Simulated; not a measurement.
# MnSe: the cost of one run

Method: DFT PBE, scalar-relativistic, plane waves, PAW.

1 further run of the same task is left out (it didn't finish).

**1. The system as given**

The structure is cubic, space group Pm-3m (No. 221). Conventional cell: a = 3.160 Å, b = 3.160 Å, c = 3.160 Å, α = 90.00°, β = 90.00°, γ = 90.00°. Around Mn (site symmetry m-3m) lie 8 Se at 2.74 Å. Around Se (site symmetry m-3m) lie 8 Mn at 2.74 Å.

Structure file:

```xyz
2
Lattice="3.1597 0.0000 0.0000 0.0000 3.1597 0.0000 0.0000 0.0000 3.1597" Properties=species:S:1:pos:R:3 pbc="T T T"
Mn    0.0000    0.0000    0.0000
Se    1.5799    1.5799    1.5799
```

It is the end of an earlier relaxation with the same method, from a database cell with other species swapped in; it needn't be the stable form of this composition. At a tolerance of 0.05 Å it has space group Pm-3m (No. 221); it has 15.77 Å³/atom, an uncorrected energy of +0.05 eV/atom over the elements.

**2. Static run: bands, density of states and charges**

input.yaml

```yaml
crystal:
  lattice:
    - [3.1597156945, 0.0, 0.0]
    - [0.0, 3.1597156945, 0.0]
    - [0.0, 0.0, 3.1597156945]
  atoms:
    - { symbol: Mn, position: [0.0, 0.0, 0.0], spin: 3.54 }
    - { symbol: Se, position: [0.5, 0.5, 0.5], spin: -0.17 }
basis:
  ecutwfc: 420
kpoints:
  mp_grid: { grid: [18, 18, 18] }
  band_path:
    path:
      - [[0.0, 0.0, 0.0], [0.0, 0.5, 0.0], [0.5, 0.5, 0.0], [0.0, 0.0, 0.0], [0.5, 0.5, 0.5], [0.0, 0.5, 0.0]]
      - [[0.5, 0.5, 0.5], [0.5, 0.5, 0.0]]
    npoints: 14
hamiltonian:
  xc: pbe
scf:
  occupations: { method: gaussian, width: 0.1 }
  n_extra_bands: 6
output:
  forces: true
  stress: true
  eigenvalues: true
  populations: true
  dos: { projected: true, de: 0.02, nscf_kmesh: { grid: [22, 22, 22] } }
  bader: true
  write_density: true
  write_potential: true
  elf: true
  volumetric_format: npy
magnetization:
  spin_polarized: true
checkpoint:
  read: start.run
  write: ck
  compress: false
  write_wavefunctions: false
  write_every: 100000
```

Started as:

```console
dft run input.yaml --threads 1 --pin off --max-ram 2048MiB --backend cpu --events-out ev --progress --plain --runs-dir out
```

Q: Estimate wall time and peak memory on 1 thread of Arm Neoverse V2, shared host.

About 39 s, with a peak of 0.54 GiB.
